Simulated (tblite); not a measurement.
**GFN1-xTB run of C2H3F3W (W(CMe)F3)**

What is the vertical electron affinity of C2H3F3W (W(CMe)F3) at GFN1-xTB? 

The calculation is run with tblite 0.8.0.

7 further runs of the same task are left out: 2 that didn't finish, 5 set aside as unsound or not needed.

### 1 Starting point

C2H3F3W has 9 atoms, charge 0, and is taken as a singlet. As SMILES, `C[C]#[W]([F])([F])[F]`. The shape comes from GFN2-xTB, which is rough for such elements, and wasn't checked as a minimum.

Bond lengths: W1–C2 1.863 Å, C2–C3 1.441 Å, W1–F7 1.909 Å, W1–F8 1.909 Å, W1–F9 1.909 Å, C3–H4 1.091 Å, C3–H5 1.091 Å, C3–H6 1.091 Å. Some angles: W1–C2–C3 179.8°, C2–W1–F7 107.5°, C2–W1–F8 107.5°, C2–W1–F9 107.5°, F7–W1–F8 111.5°, F7–W1–F9 111.3°, F8–W1–F9 111.3°, C2–C3–H4 110.4°, C2–C3–H5 110.4°, C2–C3–H6 110.5°.

### 2 Energy and forces at GFN1-xTB

The input, input.xyz:

```xyz
9
W(CMe)F3
W      0.007480     0.008850    -1.610980
C     -0.000820    -0.004350     0.252270
C     -0.007280    -0.009180     1.693000
H      0.518320     0.865160     2.078590
H     -1.031000     0.009100     2.069280
H      0.484810    -0.904950     2.073780
F      1.830470     0.017100    -2.177940
F     -0.908130     1.585370    -2.177960
F     -0.893860    -1.567100    -2.200030
```

The input, job.py:

```python
import json
import numpy as np
from tblite.interface import Calculator
from tblite.interface import symbols_to_numbers

symbols = list(map(str, np.loadtxt("input.xyz", skiprows=2, usecols=0, dtype=str, ndmin=1)))
numbers = np.array(symbols_to_numbers(symbols))
positions = np.loadtxt("input.xyz", skiprows=2, usecols=(1, 2, 3), ndmin=2) / 0.52917721

tb = Calculator("GFN1-xTB", numbers, positions, charge=0, uhf=0)
result = tb.singlepoint()

print(f"Energy: {result.get('energy'):.8f} Eh")
eps = np.atleast_2d(result.get("orbital-energies")) * 27.211386
occ = np.atleast_2d(result.get("orbital-occupations"))
filled = occ.sum(axis=0) if eps.shape[0] == 1 else occ[0]
homo = np.nonzero(filled > 0.5)[0].max()
print("  MO   occupation   energy/eV")
for i in range(max(0, homo - 4), min(eps.shape[1], homo + 5)):
    print(f"{i + 1:4d} {filled[i]:10.4f} {eps[0, i]:12.4f}")
mu = result.get("dipole") * 2.541746
print(f"Dipole moment: {np.linalg.norm(mu):.4f} D, components " + " ".join(f"{c:.4f}" for c in mu))
q = result.get("charges")
g = result.get("gradient")
print("atom     charge      dE/dx        dE/dy        dE/dz   (Eh/bohr)")
for i, s in enumerate(symbols):
    print(f"{s:<2}{i + 1:<3} {q[i]:9.4f} {g[i, 0]:12.7f} {g[i, 1]:12.7f} {g[i, 2]:12.7f}")
print(f"gradient norm {np.linalg.norm(g):.6f} Eh/bohr")
out = {k: np.asarray(result.get(k)).tolist() for k in ("energy", "gradient", "charges", "dipole", "orbital-energies", "orbital-occupations")}
out.update(symbols=symbols, positions=(positions * 0.529177210903).tolist())
json.dump(out, open("results.json", "w"))
```

Run with:

```console
$ python job.py
```

Output:

```text
------------------------------------------------------------
  cycle        total energy    energy error   density error
------------------------------------------------------------
      1     -23.47255523559  -2.3604653E+01   9.0816707E-01
      2     -23.56465806412  -9.2102829E-02   3.7681920E-01
      3     -23.58289581168  -1.8237748E-02   2.9191385E-01
      4     -23.61042590091  -2.7530089E-02   1.0633524E-01
      5     -23.61379238934  -3.3664884E-03   2.6001720E-02
      6     -23.61439535111  -6.0296177E-04   1.3127662E-02
      7     -23.61456992599  -1.7457489E-04   5.3912907E-04
      8     -23.61456999186  -6.5872776E-08   2.6976033E-04
      9     -23.61457003683  -4.4964914E-08   4.2639249E-05
     10     -23.61457003977  -2.9435157E-09   2.4661567E-05
     11     -23.61457004012  -3.4691539E-10   1.7523161E-07
------------------------------------------------------------

 total:                                   0.004 sec
Energy: -23.61457004 Eh
  MO   occupation   energy/eV
  15     2.0000     -14.1748
  16     2.0000     -14.0986
  17     2.0000     -12.9421
  18     2.0000     -10.7937
  19     2.0000     -10.7929
  20     0.0000      -7.8976
  21     0.0000      -7.8943
  22     0.0000      -6.1901
  23     0.0000      -5.6480
Dipole moment: 1.5201 D, components 0.0104 0.0289 -1.5197
atom     charge      dE/dx        dE/dy        dE/dz   (Eh/bohr)
W 1      1.6658   -0.0001790   -0.0003244    0.0514785
C 2     -0.4448   -0.0001142   -0.0001380    0.0177651
C 3     -0.0016    0.0002383    0.0001280   -0.0156812
H 4      0.0372   -0.0012625   -0.0020386   -0.0034318
H 5      0.0372    0.0023212   -0.0000330   -0.0033264
H 6      0.0372   -0.0011703    0.0020752   -0.0033455
F 7     -0.4437    0.0282506    0.0001207   -0.0143911
F 8     -0.4438   -0.0142155    0.0244842   -0.0143820
F 9     -0.4435   -0.0138684   -0.0242741   -0.0146857
gradient norm 0.079205 Eh/bohr
```

Run time: 0.14 s. Hardware: 1 thread of Intel Xeon 6975P-C (Granite Rapids), shared host.

### 3 The doublet anion at the same level

The input, xtb_job.py:

```python
import json
import numpy as np
from ase import Atom, Atoms
from tblite.ase import TBLite
from ase.units import kJ, mol as mol_
from ase.units import Debye

mol = Atoms([
    Atom("W", (0.007480, 0.008850, -1.610980)),
    Atom("C", (-0.000820, -0.004350, 0.252270)),
    Atom("C", (-0.007280, -0.009180, 1.693000)),
    Atom("H", (0.518320, 0.865160, 2.078590)),
    Atom("H", (-1.031000, 0.009100, 2.069280)),
    Atom("H", (0.484810, -0.904950, 2.073780)),
    Atom("F", (1.830470, 0.017100, -2.177940)),
    Atom("F", (-0.908130, 1.585370, -2.177960)),
    Atom("F", (-0.893860, -1.567100, -2.200030)),
])
start = mol.get_positions()

mol.calc = TBLite(method="GFN1-xTB", charge=-1, multiplicity=2, verbosity=0)
print(f"Energy: {mol.get_potential_energy() / (kJ / mol_):.6f} kJ/mol")
print(f"Dipole: {np.linalg.norm(mol.get_dipole_moment()) / Debye:.4f} D")
print("Charges:", np.round(mol.get_charges(), 4))
print("Forces (eV/angstrom):")
for a, F in zip(mol, mol.get_forces()):
    print(f"{a.symbol:<2} {F[0]:11.6f} {F[1]:11.6f} {F[2]:11.6f}")
json.dump(dict(energy=mol.get_potential_energy(), forces=mol.get_forces().tolist(), dipole=mol.get_dipole_moment().tolist(), charges=mol.get_charges().tolist(),
               symbols=mol.get_chemical_symbols(), start=start.tolist(), final=mol.positions.tolist()), open("results.json", "w"))
```

Run with:

```console
$ python xtb_job.py
```

Output:

```text
Energy: -62481.944675 kJ/mol
Dipole: 3.8563 D
Charges: [ 1.04   -0.5272  0.0103 -0.0155 -0.0157 -0.0158 -0.492  -0.4921 -0.492 ]
Forces (eV/angstrom):
W     0.037648    0.056803   -0.609022
C    -0.009101   -0.020216   -0.153788
C    -0.013698   -0.005450    0.928081
H     0.125547    0.205810    0.370422
H    -0.240072    0.003467    0.366104
H     0.117433   -0.212121    0.366520
F     0.799162   -0.001919   -0.422657
F    -0.407150    0.687503   -0.421979
F    -0.409769   -0.713875   -0.423680
```

It took 0.12 s on 1 thread of Intel Xeon 6975P-C (Granite Rapids), shared host.

### 4 Outcome

At GFN1-xTB:

```
                                         quantity         value
                    singlet C2H3F3W: total energy  -23.61457 Eh
                   singlet C2H3F3W: dipole moment        1.52 D
                     singlet C2H3F3W: HOMO energy     -10.79 eV
                     singlet C2H3F3W: LUMO energy      -7.90 eV
                   singlet C2H3F3W: HOMO–LUMO gap       2.90 eV
        singlet C2H3F3W: largest force on an atom    2.647 eV/Å
                      doublet anion: total energy  -23.79812 Eh
          doublet anion: largest force on an atom    0.928 eV/Å
vertical electron affinity (to the doublet anion)      4.995 eV
```

What this shows: At fixed nuclei the extra electron is bound by 4.99 eV (482 kJ/mol). The largest force (singlet C2H3F3W) is 2.65 eV/Å: the shape isn't a stationary point for this species at this level. A minimal valence basis can't be trusted even for the sign of an electron affinity. No empirical shift is applied, and without it xTB methods put this difference several eV too high. Mulliken charges (doublet anion) run from -0.53 on C2 to +1.04 on W1.
